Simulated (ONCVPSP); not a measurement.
# Einsteinium: generating and testing an ONCV potential

Do these settings give a usable potential? It is generated, then checked for transferability, scattering, ghosts and hardness.

The numbers are computed with ONCVPSP 4.0.1 (LDA (Perdew-Zunger), scalar-relativistic, spin-unpolarised reference atom).

## Step 1: The atom and the settings

The settings as typed:

```json
{
  "element": "einsteinium (Es, Z = 99)",
  "type": "optimised norm-conserving Vanderbilt (ONCV)",
  "frozen core": "[Xe] 4f14 5d10 5f10",
  "valence charge": "11",
  "reference configuration": "6s2 6p6 6d1 7s2",
  "partial waves": "6s+7s: rc 2.35 bohr, ncon 4, nbas 9, qcut 4.7 1/bohr, 2 projectors; 6p: rc 1.55 bohr, ncon 4, nbas 8, qcut 4.5 1/bohr, 2 projectors, debl 0.5 Ha; 6d: rc 3.25 bohr, ncon 3, nbas 8, qcut 5 1/bohr, 2 projectors, debl 3.9 Ha",
  "local potential": "polynomial inside 1.00 bohr (lpopt 5, dvloc0 3 Ha)",
  "core correction": "polynomial model core, fcfact 0.7"
}
```

The nodes and maxima of the atom's own shells, from an earlier all-electron run, set the scale for the radii.

All-electron outer shells of the reference configuration (LDA (Perdew-Zunger), scalar-relativistic, ld1.x):

```tsv
shell	level (eV)	outermost node (bohr)	outermost maximum (bohr)
6s	-62.44	0.67	1.15
6p	-27.83	0.77	1.41
5f	-9.14	0.38	0.84
7s	-4.97	1.51	3.06
6d	-1.89	0.92	2.18
7p	-1.17	1.97	4.68
```

## Step 2: Generation

Es.dat

```
# ATOM AND REFERENCE CONFIGURATION
# atsym  z   nc   nv     iexc    psfile
  Es 99.00   14    4        3      upf
#
#   n    l    f
    1    0    2.00
    2    0    2.00
    2    1    6.00
    3    0    2.00
    3    1    6.00
    3    2   10.00
    4    0    2.00
    4    1    6.00
    4    2   10.00
    4    3   14.00
    5    0    2.00
    5    1    6.00
    5    2   10.00
    5    3   10.00
    6    0    2.00
    6    1    6.00
    6    2    1.00
    7    0    2.00
#
# PSEUDOPOTENTIAL AND OPTIMIZATION
# lmax
    2
#
#   l,   rc,      ep,       ncon, nbas, qcut
    0    2.35    0.00    4    9    4.70
    1    1.55    0.00    4    8    4.50
    2    3.25    0.00    3    8    5.00
#
# LOCAL POTENTIAL
# lloc, lpopt,  rc(5),   dvloc0
    4    5    1.00    3.00
#
# VANDERBILT-KLEINMAN-BYLANDER PROJECTORs
# l, nproj, debl
    0    2    2.90
    1    2    0.50
    2    2    3.90
#
# MODEL CORE CHARGE
# icmod, fcfact, rcfact
    1    0.70    0.00
#
# LOG DERIVATIVE ANALYSIS
# epsh1, epsh2, depsh
   -4.00    5.00    0.02
#
# OUTPUT GRID
# rlmax, drl
    6.00    0.01
#
# TEST CONFIGURATIONS
# ncnf
    4
# nvcnf
#   n    l    f
    4
    6    0    2.00
    6    1    6.00
    6    2    1.00
    7    0    1.00
#
    4
    6    0    2.00
    6    1    6.00
    6    2    1.00
    7    0    0.00
#
    4
    6    0    2.00
    6    1    6.00
    6    2    0.00
    7    0    0.00
#
    4
    6    0    2.00
    6    1    5.00
    6    2    1.00
    7    0    2.00
#
```

Run with:

```bash
$ oncvpsp.x < Es.dat > Es.out
```

What the program wrote to Es.out (without the consistency checks and plot data):

```text
ONCVPSP  (Optimized Norm-Conservinng Vanderbilt PSeudopotential)
scalar-relativistic version 4.0.1

#   n    l    f        energy (Ha)
    1    0    2.00    -5.1184336E+03
    2    0    2.00    -9.8512241E+02
    2    1    6.00    -7.9385617E+02
    3    0    2.00    -2.5453604E+02
    3    1    6.00    -2.0240998E+02
    3    2   10.00    -1.6258510E+02
    4    0    2.00    -6.7638047E+01
    4    1    6.00    -5.0686328E+01
    4    2   10.00    -3.5531139E+01
    4    3   14.00    -2.0095018E+01
    5    0    2.00    -1.5641064E+01
    5    1    6.00    -1.0205411E+01
    5    2   10.00    -5.0311024E+00
    5    3   10.00    -3.3575790E-01
    6    0    2.00    -2.2944712E+00
    6    1    6.00    -1.0225413E+00
    6    2    1.00    -6.9337662E-02
    7    0    2.00    -1.8258256E-01

Reference configufation results
  iterations    30
  all-electron total energy (Ha)   -3.38144417D+04

Begin loop to  construct optimized pseudo wave functions
and semi-local pseudopoentials for all angular momenta

Calculating optimized projector #   1

 for l=   0

    Fraction of norm inside rc  0.986632
    Optimizing pswf for qcut=   4.69 a_B^-1,  ecut=  11.02 Ha
    Residual kinetic energy error=  1.01D-05 Ha

    Energy error per electron        Cutoff
         Ha          eV             Ha
         0.01000     0.27211        3.31
         0.00100     0.02721        5.12
         0.00010     0.00272        8.85
         0.00001     0.00027       12.02

Calculating optimized projector #   2

 for l=   0

    Fraction of norm inside rc  0.129819
    Optimizing pswf for qcut=   4.69 a_B^-1,  ecut=  11.02 Ha
    Residual kinetic energy error=  3.89D-05 Ha

    Energy error per electron        Cutoff
         Ha          eV             Ha
         0.01000     0.27211        2.82
         0.00100     0.02721        7.08
         0.00010     0.00272        9.99
         0.00001     0.00027       24.16

WARNING wellstate: negative energy specified for n= 7 l=  1
WARNING scattering state with energy  0.25000000
WARNING will be used for the first projector

   Wellstate for l =  1  n =  7
     eigenvalue =   0.2500
     asymptotic potential =   0.7500
     half-point radius =  4.4210

Calculating optimized projector #   1

 for l=   1

    Fraction of norm inside rc  0.509561
    Optimizing pswf for qcut=   4.49 a_B^-1,  ecut=  10.07 Ha
    Residual kinetic energy error=  1.84D-02 Ha

    Energy error per electron        Cutoff
         Ha          eV             Ha
         0.01000     0.27211       12.99
         0.00100     0.02721       72.07
         0.00010     0.00272       86.19
         0.00001     0.00027      114.03

Calculating optimized projector #   2

 for l=   1

    Fraction of norm inside rc  0.084718
    Optimizing pswf for qcut=   4.49 a_B^-1,  ecut=  10.07 Ha
    Residual kinetic energy error=  6.16D-03 Ha

    Energy error per electron        Cutoff
         Ha          eV             Ha
         0.01000     0.27211        7.88
         0.00100     0.02721       24.43
         0.00010     0.00272       96.46
         0.00001     0.00027      116.56

   Wellstate for l =  2  n = 10
     eigenvalue =   3.8307
     asymptotic potential =   4.3307
     half-point radius =  5.2843

Calculating optimized projector #   1

 for l=   2

    Fraction of norm inside rc  0.612618
    Optimizing pswf for qcut=   4.99 a_B^-1,  ecut=  12.47 Ha
    Residual kinetic energy error=  2.66D-09 Ha

    Energy error per electron        Cutoff
         Ha          eV             Ha
         0.01000     0.27211        4.51
         0.00100     0.02721        6.34
         0.00010     0.00272        7.94
         0.00001     0.00027        9.18

Calculating optimized projector #   2

 for l=   2

    Fraction of norm inside rc  0.181677
    Optimizing pswf for qcut=   4.99 a_B^-1,  ecut=  12.47 Ha
    Residual kinetic energy error=  2.93D-05 Ha

    Energy error per electron        Cutoff
         Ha          eV             Ha
         0.01000     0.27211        7.17
         0.00100     0.02721        9.71
         0.00010     0.00272       11.57
         0.00001     0.00027       16.89

Construct Vanderbilt / Kleinmman-Bylander projectors

B matrix Hermiticity error, ll=   0
   1   2    2.6161E-04

  Orthonormal projector coefficients  1.7302E+01  1.5326E+00

B matrix Hermiticity error, ll=   1
   1   2    1.6001E-04

  Orthonormal projector coefficients  1.6913E+01  5.0034E+00

B matrix Hermiticity error, ll=   2
   1   2   -1.6847E-04

  Orthonormal projector coefficients  8.7794E+00  7.8323E-01

Model core correction analysis
  based on d2Exc/dn_idn_j

d2excae - all-electron derivatives

   -1.970477D-02   -1.596717D-02   -4.240911D-03   -1.542744D-03
   -1.596673D-02   -1.792294D-02   -8.207364D-03   -3.607142D-03
   -4.240550D-03   -8.206982D-03   -9.547959D-03   -7.727539D-03
   -1.542698D-03   -3.606923D-03   -7.727179D-03   -7.962328D-03

d2excps - pseudofunction derivatives with no core correction

   -5.540699D-02   -2.799529D-02   -6.314530D-03   -4.357809D-03
   -2.799842D-02   -2.898799D-02   -1.130485D-02   -4.717785D-03
   -6.315213D-03   -1.130522D-02   -1.133836D-02   -8.788347D-03
   -4.359073D-03   -4.717553D-03   -8.787907D-03   -9.059304D-03

rms 2nd derivative error    1.042623E-02

Polynomial model core charge

d2excps - pseudofunction derivatives with core correction

   -2.014730D-02   -1.452427D-02   -4.072781D-03   -1.756783D-03
   -1.452380D-02   -1.855380D-02   -8.462775D-03   -3.566323D-03
   -4.072894D-03   -8.463198D-03   -9.594285D-03   -7.742812D-03
   -1.756733D-03   -3.566094D-03   -7.742430D-03   -7.983344D-03

rms 2nd derivative error    5.614208E-04

Pseudoatom total energy  -38.765752

Diagnostic tests using Vanderbilt-Kleinman-Bylander pseudopotentials
  1 or more projectors used as specified by nproj input data

   l    rcore       rmatch      e in        delta e   norm test  slope test

   0   2.3557475   2.4272731  -2.2944712   0.0000015   1.0002250   1.0002083
   0   2.3557475   2.4272731  -0.1825826   0.0000008   1.0000229   1.0000178

   1   1.5590788   1.6064158  -1.0225413  -0.0000292   1.0000414   1.0000236
   1   1.5590788   1.6064158   0.2500000   0.0000173   1.0002622   1.0002622

   2   3.2540161   3.3528151  -0.0693377  -0.0000006   1.0000125   1.0000073
   2   3.2540161   3.3528151   3.8306623   0.0000880   1.0002865   1.0002865

 Testing for bound ghosts
   n   l    E NL Schr. Eq   E Basis Diag.   E Cutoff

       0                       -7.929260     63.48  WARNING - GHOST(-)
   1   0       -2.294470       -2.294462     63.48
   2   0       -0.182582       -0.172006     63.48

   2   1       -1.022571       -1.021716    124.14

   3   2       -0.069338       -0.068376     32.51

 Testing for highly-localized positive-energy ghosts
       l    <radius>/rc     E Basis Diag.   E Cutoff

       1        0.275395       -0.735845    124.14  WARNING - GHOST(+)

       2        0.215374        4.393488     32.51  WARNING - GHOST(+)

Test configuration 0

   n   l     f        eae           eps        diff
   1   0  2.0000-5118.43358734
   2   0  2.0000 -985.12241183
   2   1  6.0000 -793.85617435
   3   0  2.0000 -254.53603794
   3   1  6.0000 -202.40997876
   3   2 10.0000 -162.58510399
   4   0  2.0000  -67.63804692
   4   1  6.0000  -50.68632848
   4   2 10.0000  -35.53113875
   4   3 14.0000  -20.09501768
   5   0  2.0000  -15.64106387
   5   1  6.0000  -10.20541106
   5   2 10.0000   -5.03110243
   5   3 10.0000   -0.33575790
   6   0  2.0000   -2.29447116   -2.29446966    1.50D-06
   6   1  6.0000   -1.02254131   -1.02257055   -2.92D-05
   6   2  1.0000   -0.06933766   -0.06933825   -5.88D-07
   7   0  2.0000   -0.18258256   -0.18258179    7.70D-07

    Total energies and differences
      AE_ref= -3.38144417D+04  AE_tst= -3.38144417D+04  dif=  0.00D+00
      PS_ref= -3.87657515D+01  PS_tst= -3.87657515D+01  dif=  2.84D-14
      PSP excitation error= -2.84D-14

Test configuration 1

   n   l     f        eae           eps        diff
   1   0  2.0000-5118.68215869
   2   0  2.0000 -985.36993279
   2   1  6.0000 -794.10369421
   3   0  2.0000 -254.78321290
   3   1  6.0000 -202.65715201
   3   2 10.0000 -162.83224428
   4   0  2.0000  -67.88532288
   4   1  6.0000  -50.93361218
   4   2 10.0000  -35.77840625
   4   3 14.0000  -20.34224745
   5   0  2.0000  -15.88828899
   5   1  6.0000  -10.45267958
   5   2 10.0000   -5.27842294
   5   3 10.0000   -0.58290984
   6   0  2.0000   -2.54216531   -2.54770147   -5.54D-03
   6   1  6.0000   -1.26948713   -1.27234567   -2.86D-03
   6   2  1.0000   -0.29210564   -0.29311721   -1.01D-03
   7   0  1.0000   -0.39114932   -0.39196716   -8.18D-04

    Total energies and differences
      AE_ref= -3.38144417D+04  AE_tst= -3.38141574D+04  dif=  2.84D-01
      PS_ref= -3.87657515D+01  PS_tst= -3.84810177D+01  dif=  2.85D-01
      PSP excitation error= -4.80D-04

Test configuration 2

   n   l     f        eae           eps        diff
   1   0  2.0000-5118.97116161
   2   0  2.0000 -985.65739133
   2   1  6.0000 -794.39115242
   3   0  2.0000 -255.06991825
   3   1  6.0000 -202.94384992
   3   2 10.0000 -163.11892233
   4   0  2.0000  -68.17215860
   4   1  6.0000  -51.22045929
   4   2 10.0000  -36.06523090
   4   3 14.0000  -20.62899345
   5   0  2.0000  -16.17501624
   5   1  6.0000  -10.73949238
   5   2 10.0000   -5.56536809
   5   3 10.0000   -0.86933339
   6   0  2.0000   -2.82960328   -2.84552964   -1.59D-02
   6   1  6.0000   -1.55461524   -1.56347158   -8.86D-03
   6   2  1.0000   -0.54670927   -0.55077434   -4.07D-03

    Total energies and differences
      AE_ref= -3.38144417D+04  AE_tst= -3.38136530D+04  dif=  7.89D-01
      PS_ref= -3.87657515D+01  PS_tst= -3.79744565D+01  dif=  7.91D-01
      PSP excitation error= -2.67D-03

Test configuration 3

psatom: WARNING lschvkbb convergence error n,l,iter=   3   2   3
ea(ii),et,emin,emax -6.933825E-02 -7.627207E-02 -7.627207E-02 -7.627207E-02
run_config: WARNING for fully non-local PS atom, stg. 1
 WARNING no output for configuration 4

Test configuration 4

   n   l     f        eae           eps        diff
   1   0  2.0000-5118.85152827
   2   0  2.0000 -985.53175422
   2   1  6.0000 -794.26594213
   3   0  2.0000 -254.93898637
   3   1  6.0000 -202.81291709
   3   2 10.0000 -162.98805430
   4   0  2.0000  -68.04127510
   4   1  6.0000  -51.08967138
   4   2 10.0000  -35.93438221
   4   3 14.0000  -20.49766531
   5   0  2.0000  -16.04400246
   5   1  6.0000  -10.60906692
   5   2 10.0000   -5.43555730
   5   3 10.0000   -0.73180270
   6   0  2.0000   -2.68974421   -2.72444974   -3.47D-02
   6   1  5.0000   -1.39667411   -1.41702324   -2.03D-02
   6   2  1.0000   -0.36365612   -0.37079732   -7.14D-03
   7   0  2.0000   -0.43638656   -0.43991364   -3.53D-03

    Total energies and differences
      AE_ref= -3.38144417D+04  AE_tst= -3.38132401D+04  dif=  1.20D+00
      PS_ref= -3.87657515D+01  PS_tst= -3.75522976D+01  dif=  1.21D+00
      PSP excitation error= -1.19D-02
```

Run time: 6 s. Hardware: 1 thread, shared host.

The projector energies used in the p channel were -1.023, 0.250 Ha; the program set a typed value aside.

Partial waves on a coarse radial grid (AE all-electron, PS pseudo):

| r (bohr) | 6s AE | 6s PS | 6p AE | 6p PS |
| --- | --- | --- | --- | --- |
| 0.163 | 0.1651 | 0.2241 | 0.0662 | 0.0299 |
| 0.325 | -0.0607 | 0.4336 | 0.1032 | 0.0983 |
| 0.488 | -0.5996 | 0.6176 | -0.4636 | 0.1940 |
| 0.650 | -0.1021 | 0.7621 | -0.3381 | 0.3253 |
| 0.813 | 0.5626 | 0.8607 | 0.1202 | 0.4726 |
| 0.975 | 0.9591 | 0.9082 | 0.5371 | 0.6213 |
| 1.138 | 1.0819 | 0.9057 | 0.8011 | 0.7835 |
| 1.300 | 1.0303 | 0.8586 | 0.9175 | 0.9062 |
| 1.463 | 0.8959 | 0.7760 | 0.9303 | 0.9299 |
| 1.625 | 0.7381 | 0.6718 | 0.8799 | 0.8799 |
| 1.788 | 0.5859 | 0.5577 | 0.7962 | 0.7962 |
| 1.950 | 0.4543 | 0.4460 | 0.6999 | 0.6999 |
| 2.113 | 0.3455 | 0.3443 | 0.6022 | 0.6022 |
| 2.275 | 0.2597 | 0.2597 | 0.5108 | 0.5108 |
| 2.438 | 0.1930 | 0.1930 | 0.4281 | 0.4280 |
| 2.600 | 0.1426 | 0.1425 | 0.3560 | 0.3560 |
| 2.763 | 0.1045 | 0.1045 | 0.2938 | 0.2938 |
| 2.925 | 0.0764 | 0.0764 | 0.2415 | 0.2415 |
| 3.088 | 0.0555 | 0.0555 | 0.1974 | 0.1974 |
| 3.250 | 0.0403 | 0.0403 | 0.1610 | 0.1610 |
| 3.413 | 0.0291 | 0.0291 | 0.1308 | 0.1308 |
| 3.575 | 0.0210 | 0.0210 | 0.1061 | 0.1061 |
| 3.738 | 0.0151 | 0.0151 | 0.0858 | 0.0858 |
| 3.900 | 0.0109 | 0.0109 | 0.0694 | 0.0694 |
| 4.063 | 0.0078 | 0.0078 | 0.0559 | 0.0559 |
| 4.225 | 0.0056 | 0.0056 | 0.0451 | 0.0451 |

Densities times 4π (e/bohr³); a dash where the program caps the true core:

| r (bohr) | pseudo valence | true core | model core |
| --- | --- | --- | --- |
| 0.163 | 4.35 | – | 39.33 |
| 0.488 | 4.453 | – | 35.32 |
| 0.813 | 4.466 | – | 22.77 |
| 1.138 | 4.226 | 10.29 | 8.997 |
| 1.463 | 3.083 | 2.376 | 2.376 |
| 1.788 | 1.509 | 0.6945 | 0.6945 |
| 2.113 | 0.6922 | 0.2343 | 0.2343 |
| 2.438 | 0.3478 | 0.08622 | 0.08622 |
| 2.763 | 0.2005 | 0.03376 | 0.03376 |
| 3.088 | 0.1284 | 0.01389 | 0.01389 |
| 3.413 | 0.08697 | 0.005944 | 0.005944 |
| 3.738 | 0.06009 | 0.002632 | 0.002632 |
| 4.063 | 0.04164 | 0.001197 | 0.001197 |

## Step 3: The configuration tests of the same run

1 test gave no usable energy difference (6s2 6p6 6d0 7s0).

The tests as a table, with energies relative to 6s2 6p6 6d1 7s2.

| valence configuration | charge | ΔE all-electron (eV) | error AE − PS (meV) |
| --- | --- | --- | --- |
| 6s2 6p6 6d1 7s1 | +1 | 7.735 | -13 |
| 6s2 6p6 6d1 7s0 | +2 | 21.460 | -73 |
| 6s2 6p5 6d1 7s2 | +1 | 32.696 | -324 |

## Step 4: Scattering by logarithmic derivatives

Taken from the files of the generation run. The phase is arctan(r·R′/R) of the radial function R, unwrapped, with energies in Ha. A pole is an energy at which the radial function vanishes at the test radius. The pseudo phase is shifted by a multiple of π to meet the all-electron one at the reference energy. Levels narrower than the energy grid can be missing from the poles. The last column is the largest difference on the grid between −0.5 and +0.5 Ha.

| channel | radius (bohr) | reference (Ha) | poles AE | poles PS | window around the reference with phases within 0.05 rad (Ha) | largest difference near zero (rad) |
| --- | --- | --- | --- | --- | --- | --- |
| s | 2.38 | -0.18 | -2.21, 2.54 | -2.21, 2.40 | below 3.2 | 0.002 |
| p | 1.58 | -1.02 | 2.02 | 2.02 | the whole range | 0.000 |
| d | 3.29 | -0.07 | 0.22, 2.43 | 0.22, 2.42, 4.39 | below 4.3 | 0.000 |

Phases (rad) along the scan:

| E (Ha) | s AE | s PS | p AE | p PS |
| --- | --- | --- | --- | --- |
| -3.98 | 1.362 | 1.362 | 1.103 | 1.101 |
| -3.50 | 1.333 | 1.332 | 1.006 | 1.003 |
| -3.02 | 1.276 | 1.276 | 0.846 | 0.843 |
| -2.54 | 0.961 | 0.960 | 0.556 | 0.553 |
| -2.06 | -1.692 | -1.692 | 0.037 | 0.035 |
| -1.58 | -1.835 | -1.835 | -0.580 | -0.580 |
| -1.10 | -1.958 | -1.958 | -0.983 | -0.983 |
| -0.62 | -2.188 | -2.188 | -1.201 | -1.201 |
| -0.14 | -2.869 | -2.869 | -1.329 | -1.329 |
| 0.34 | -3.973 | -3.974 | -1.412 | -1.412 |
| 0.82 | -4.386 | -4.389 | -1.471 | -1.471 |
| 1.30 | -4.544 | -4.548 | -1.517 | -1.517 |
| 1.78 | -4.628 | -4.635 | -1.554 | -1.554 |
| 2.26 | -4.685 | -4.696 | -1.587 | -1.587 |
| 2.74 | -4.731 | -4.751 | -1.617 | -1.617 |
| 3.22 | -4.774 | -4.821 | -1.647 | -1.647 |
| 3.70 | -4.824 | -4.969 | -1.677 | -1.678 |
| 4.18 | -4.896 | -6.300 | -1.711 | -1.712 |
| 4.66 | -5.033 | -7.630 | -1.750 | -1.752 |

## Step 5: Plane-wave cutoff and ghosts

Read off the output, the cutoffs (Ha) at which the residual kinetic energy of the hardest occupied pseudo-wave falls to 1 and 0.1 mHa per electron: 72 Ha and 86 Ha.

The program's own ghost test: GHOST(-) flagged for s at -215.8 eV; GHOST(+) flagged for p at -20.0 eV, d at 119.6 eV.

Cutoff (Ha) at which the first wave of each channel reaches a given error (Ha per electron):

| error | s | p | d |
| --- | --- | --- | --- |
| 1.0e-02 | 3.3 | 13.0 | 4.5 |
| 3.2e-03 | 3.9 | 41.7 | 5.4 |
| 1.0e-03 | 5.1 | 72.1 | 6.3 |
| 3.2e-04 | 7.8 | 80.4 | 7.1 |
| 1.0e-04 | 8.9 | 86.2 | 7.9 |
| 3.2e-05 | 9.9 | 93.3 | 8.6 |
| 1.0e-05 | 12.0 | 114.0 | 9.2 |

## Step 6: Results

| quantity | value |
| --- | --- |
| cutoffs for 1 and 0.1 mHa per electron, occupied waves | 72 Ha and 86 Ha |
| bound ghosts | s at -215.77 eV |
| GHOST(+) flags | p at -20 eV, d at 120 eV |
| largest test error (AE − PS) | -324 meV, for 6s2 6p5 6d1 7s2 (1 test unsolved) |
| largest phase difference near zero energy, channels read | 0.002 rad |
| rms error of d²Exc/dn², without and with the model core | 10.43 and 0.56 mHa |
| projector energies reset by the program | p: -1.023, 0.250 Ha |

In words: A bound ghost (s) makes it unfit for use: electrons can fall into a state that the atom doesn't have. The worst unpolarised test, 6s2 6p5 6d1 7s2, is off by 324 meV on 32.7 eV; by total energies transferability rates as poor. Of the tests 1 gave no usable energy difference, which is a warning in itself. By its cutoff, 72 Ha for the looser tolerance, it is very hard. At the looser tolerance the 6p wave is the slowest; 7s needs 7 Ha. Near zero energy the phases of the channels with partial waves agree within 0.002 rad. The program also flags highly localised states, GHOST(+) (p, d). All of this concerns the isolated atom, not yet a solid.
